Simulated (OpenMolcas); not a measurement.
# S12h/def2-TZVP (Cholesky decomposition, core potential) run of C2H2F3I (1,1,1-trifluoro-2-iodoethane), part 2 of 2

OpenMolcas 26.06. The steps go on from the part before.

## Step 3: The triplet

job.inp reads:

```
* C2H2F3I Kohn-Sham DFT

&GATEWAY
 BASLIB
 $CurrDir
 COORD
 8
 bohr
 F     -1.18905347    -1.94044637     2.35159409
 C      0.45292956    -1.23533286     0.56996030
 F      2.66545870    -0.82397728     1.71220525
 F      0.78223323    -3.24369600    -0.95083460
 C     -0.44911231     1.00990744    -0.94429614
 I     -0.97912380     4.20972399     1.45357734
 H     -2.24684657     0.54713240    -1.82934937
 H      0.96355245     1.47668869    -2.36287575
 BASIS
 def2-TZVP
 GROUP
 NoSym

&SEWARD
 HIGH

&SCF
 UHF
 SPIN
 3
 KSDFT
 S12H
 PRORBITALS
 1 1
```

The basis set def2-TZVP is read from a file made from the Basis Set Exchange's data (not shown).

Launch:

```
$ export MOLCAS_MEM=1860
$ pymolcas job.inp > job.log
```

The program printed:

```text
--- Start Module: gateway ---

                                              &GATEWAY

                       available to each process: 1.9 GB of memory, 1 thread

 Basis Set     1 Label: F.DEF2-TZVP
 Basis set is read from library:.
 basistype.tbl is not found

 Basis Set     2 Label: C.DEF2-TZVP
 Basis set is read from library:.
 basistype.tbl is not found

 Basis Set     3 Label: F.DEF2-TZVP
 Basis set is read from library:.
 basistype.tbl is not found

 Basis Set     4 Label: C.DEF2-TZVP
 Basis set is read from library:.
 basistype.tbl is not found

 Basis Set     5 Label: I.DEF2-TZVP
 Basis set is read from library:.
 basistype.tbl is not found

 Basis Set     6 Label: H.DEF2-TZVP
 Basis set is read from library:.
 basistype.tbl is not found

++    Symmetry information:
      ---------------------

                    Character Table for C1

                             E
                    a        1  x, y, xy, Rz, z, xz, Ry, yz, Rx, I
--

++    Basis set information:
      ----------------------

      Basis set label: F.DEF2-TZVP.........

      Electronic valence basis set:
      ------------------
      Associated Effective Charge   9.000000 au
      Associated Actual Charge      9.000000 au
      Nuclear Model: Point charge

      Shell  nPrim  nBasis  Cartesian Spherical Contaminant
         s      11       5        X
         p       6       3        X
         d       2       2                 X
         f       1       1                 X

      Basis set label: C.DEF2-TZVP.........

      Electronic valence basis set:
      ------------------
      Associated Effective Charge   6.000000 au
      Associated Actual Charge      6.000000 au
      Nuclear Model: Point charge

      Shell  nPrim  nBasis  Cartesian Spherical Contaminant
         s      11       5        X
         p       6       3        X
         d       2       2                 X
         f       1       1                 X

      Basis set label: F.DEF2-TZVP.........

      Electronic valence basis set:
      ------------------
      Associated Effective Charge   9.000000 au
      Associated Actual Charge      9.000000 au
      Nuclear Model: Point charge

      Shell  nPrim  nBasis  Cartesian Spherical Contaminant
         s      11       5        X
         p       6       3        X
         d       2       2                 X
         f       1       1                 X

      Basis set label: C.DEF2-TZVP.........

      Electronic valence basis set:
      ------------------
      Associated Effective Charge   6.000000 au
      Associated Actual Charge      6.000000 au
      Nuclear Model: Point charge

      Shell  nPrim  nBasis  Cartesian Spherical Contaminant
         s      11       5        X
         p       6       3        X
         d       2       2                 X
         f       1       1                 X

      Basis set label: I.DEF2-TZVP....ECP.....

      Electronic valence basis set:
      ------------------
      Associated Effective Charge  25.000000 au
      Associated Actual Charge     53.000000 au
      Nuclear Model: Point charge

      Shell  nPrim  nBasis  Cartesian Spherical Contaminant
         s      11       6        X
         p      10       5        X
         d       8       3                 X
         f       2       2                 X

      Pseudo Potential specification:
      =======================================

      Number of Core Electrons:  28

      Potential  nTerms
           H       4
         s-H       7
         p-H       8
         d-H      10

      Effective Core Potential specification:
      =======================================

      Basis set label: H.DEF2-TZVP.........

      Electronic valence basis set:
      ------------------
      Associated Effective Charge   1.000000 au
      Associated Actual Charge      1.000000 au
      Nuclear Model: Point charge

      Shell  nPrim  nBasis  Cartesian Spherical Contaminant
         s       5       3        X
         p       1       1        X
--

++    Molecular structure info:
      -------------------------

                    ************************************************
                    **** Cartesian Coordinates / bohr, angstrom ****
                    ************************************************

     Center  Label                x              y              z                     x              y              z
        1      F1              -1.189053      -1.940446       2.351594             -0.629220      -1.026840       1.244410
        2      C2               0.452930      -1.235333       0.569960              0.239680      -0.653710       0.301610
        3      F3               2.665459      -0.823977       1.712205              1.410500      -0.436030       0.906060
[... 4 lines of this table left out ...]
        8      H8               0.963552       1.476689      -2.362876              0.509890       0.781430      -1.250380

                    ***************************************
                    *    InterNuclear Distances / bohr    *
                    ***************************************

               1 F1            2 C2            3 F3            4 F4            5 C5            6 I6
    1 F1       0.000000
    2 C2       2.523393        0.000000
[... 110 lines left out ...]
      Nuclear repulsion energy =  365.77110529
[... 69 lines left out ...]
++ Convergence information
                               UHF S12H       iterations: Energy and convergence statistics
[... 23 lines left out ...]
       Convergence after  19 Iterations
[... 3 lines left out ...]
 *                                             SCF/KS-DFT Program, Final results                                             *
 *                                                       Final Results                                                       *
[... 81 lines left out ...]
--

++    Molecular charges:
      ------------------

      Mulliken charges per centre and basis function type
      ---------------------------------------------------

                            F1                      C2                      F3                      F4                      C5                      I6
                     alpha        beta       alpha        beta       alpha        beta       alpha        beta       alpha        beta       alpha        beta
      1s           1.9521      1.9522      1.5081      1.5105      1.9521      1.9522      1.9476      1.9509      1.5923      1.5640      1.9949      1.9809
      2px          0.8594      0.8586      0.3220      0.3217      0.7815      0.7808      0.9446      0.9434      0.5327      0.5125      1.9983      1.1211
      2pz          0.8387      0.8387      0.3532      0.3433      0.9029      0.9030      0.8741      0.8741      0.5880      0.4545      2.0087      1.8335
[... 16 lines of this table left out ...]
      Charge           -0.1810                  0.4817                 -0.1811                 -0.1737                 -0.3455                  0.1581

                            H7                      H8
                     alpha        beta       alpha        beta
      1s           0.4339      0.4200      0.4338      0.4200
      2px          0.0061      0.0057      0.0045      0.0043
      2pz          0.0041      0.0033      0.0058      0.0048
[... 16 lines of this table left out ...]
      Charge            0.1208                  0.1207

      Total electronic charge=   66.000000

      Total            charge=   -0.000000
--

++    Molecular orbitals:
      -------------------

      Title: Natural orbitals

      Molecular orbitals for symmetry species 1: a

          Orbital            1         2         3         4         5         6         7         8         9        10
          Energy          -24.8088  -24.8087  -24.7925  -10.4655   -2.1735   -1.2476   -8.1005   -5.8736   -0.4902   -3.1400
          Occ. No.          2.0000    2.0000    2.0000    2.0000    2.0000    2.0000    2.0000    2.0000    2.0000    2.0000

          Orbital           11        12        13        14        15        16        17        18        19        20
          Energy           -4.5931   -3.4416   -1.7901   -3.9785   -0.5090   -1.1362   -1.1673   -0.5996   -0.6512   -1.5068
          Occ. No.          2.0000    2.0000    2.0000    2.0000    2.0000    2.0000    2.0000    2.0000    2.0000    2.0000

          Orbital           21        22        23        24        25        26        27        28        29        30
          Energy           -1.9682   -1.9431   -1.9636   -1.9353   -0.6161   -1.9583   -0.4992   -0.4652   -0.6498   -0.3166
          Occ. No.          2.0000    2.0000    2.0000    2.0000    2.0000    2.0000    1.9999    1.9998    1.9998    1.9996

          Orbital           31        32        33        34        35        36        37        38        39        40
          Energy           -0.7607   -0.4347   -0.2386   -0.1264    0.5654    0.4621    0.7002    0.5132    0.4761    0.6059
          Occ. No.          1.9991    1.9989    1.0000    1.0000    0.0011    0.0009    0.0004    0.0002    0.0002    0.0001

          Orbital           41        42        43        44        45        46        47        48        49        50
          Energy            0.5855    0.5294    0.5566    1.4118    0.6587    0.8384    0.7894    1.0666    1.1758    1.4036
          Occ. No.          0.0000    0.0000    0.0000    0.0000    0.0000    0.0000    0.0000    0.0000    0.0000    0.0000

          Orbital           51        52        53        54        55        56        57        58        59        60
          Energy            1.3056    0.9826    2.5687    1.7142    2.1278    2.4357    3.0206    1.7637    0.8697    1.9879
          Occ. No.          0.0000    0.0000    0.0000    0.0000    0.0000    0.0000    0.0000    0.0000    0.0000    0.0000

          Orbital           61        62        63        64        65        66        67        68        69        70
          Energy            2.0220    1.9281    3.5114    6.8422    7.6914    7.6387   81.3867    2.3870    0.4675   22.1415
          Occ. No.          0.0000    0.0000    0.0000    0.0000    0.0000    0.0000    0.0000    0.0000    0.0000    0.0000

          Orbital           71        72        73        74        75        76        77        78        79        80
          Energy            2.2097    1.6607    1.5903    2.2390    0.4519    3.6338    0.5479    3.0723    6.6756    1.2580
          Occ. No.          0.0000    0.0000    0.0000    0.0000    0.0000    0.0000    0.0000    0.0000    0.0000    0.0000

          Orbital           81        82        83        84        85        86        87        88        89        90
          Energy            0.5105    1.0275    3.1477    1.5826    0.7432    2.2949    1.5545    6.7931    3.6568    4.3369
          Occ. No.          0.0000    0.0000    0.0000    0.0000    0.0000    0.0000    0.0000    0.0000    0.0000    0.0000

          Orbital           91        92        93        94        95        96        97        98        99       100
          Energy            3.0571   33.7746    1.8928    0.9641    3.0651    2.8133    8.6883    2.4629   57.1497    7.7820
          Occ. No.          0.0000    0.0000    0.0000    0.0000    0.0000    0.0000    0.0000    0.0000    0.0000    0.0000

          Orbital          101       102       103       104       105       106       107       108       109       110
          Energy            2.4500    2.5008    1.6826    3.6417    6.4973    1.5557    2.4543    6.6749    3.7599   34.2319
          Occ. No.          0.0000    0.0000    0.0000    0.0000    0.0000    0.0000    0.0000    0.0000    0.0000    0.0000

          Orbital          111       112       113       114       115       116       117       118       119       120
          Energy            7.1499    7.5041    3.3012    6.8657    3.0034    8.6222    3.7779    2.9491    6.8370    1.8472
          Occ. No.          0.0000    0.0000    0.0000    0.0000    0.0000    0.0000    0.0000    0.0000    0.0000    0.0000

          Orbital          121       122       123       124       125       126
          Energy            0.9575    2.3013    1.9122    6.9823    4.3759    8.7924
          Occ. No.          0.0000    0.0000    0.0000    0.0000    0.0000    0.0000

--

++    Molecular properties:
      ---------------------

      Charge (e):
                      =   -0.0000
      Dipole Moment (debye):
      Origin of the operator (angstrom)=   -0.2082    1.0573    0.5921
                   X= -6.9852E-01               Y=  1.7568E+00               Z= -1.1378E+00           Total=  2.2066E+00
      Quadrupole Moment (debye*angstrom):
      Origin of the operator (angstrom)=   -0.2082    1.0573    0.5921
                  XX= -5.2288E+01              XY=  2.5784E+00              XZ= -4.2868E-02              YY= -6.1217E+01
                  YZ= -1.3719E+00              ZZ= -5.4213E+01
      In traceless form (debye*angstrom)
                  XX=  5.4273E+00              XY=  3.8676E+00              XZ= -6.4302E-02              YY= -7.9663E+00
                  YZ= -2.0578E+00              ZZ=  2.5390E+00
--

--- Stop Module: scf /rc=_RC_ALL_IS_WELL_ ---
--- Module scf spent 3 minutes 18 seconds ---

.##################.
.# Happy landing! #.
.##################.

    Timing: Wall=263.87 User=259.92 System=3.94
```

It took 4.4 min on 1 thread of Arm Neoverse V2, shared host; peak memory 0.39 GiB.

## Step 4: Outcome

This closing draws on all 2 parts.

At S12h/def2-TZVP (Cholesky decomposition, core potential):

| quantity | value |
| --- | --- |
| singlet: total energy | -674.90585 Eh |
| singlet: dipole moment | 1.84 D |
| singlet: HOMO energy | -7.77 eV |
| singlet: LUMO energy | -1.40 eV |
| singlet: HOMO–LUMO gap | 6.37 eV |
| triplet: total energy | -674.75110 Eh |
| triplet: dipole moment | 2.21 D |
| triplet: HOMO energy (highest over α and β) | -3.79 eV |
| triplet: ⟨S²⟩ | 2.006 |
| vertical energy of the triplet above the singlet | 4.211 eV |

In words: At this shape the triplet lies 4.21 eV (406 kJ/mol) above the singlet. Mulliken charges (singlet) run from -0.25 on C5 to +0.47 on C2. Mulliken charges (triplet) run from -0.35 on C5 to +0.48 on C2.
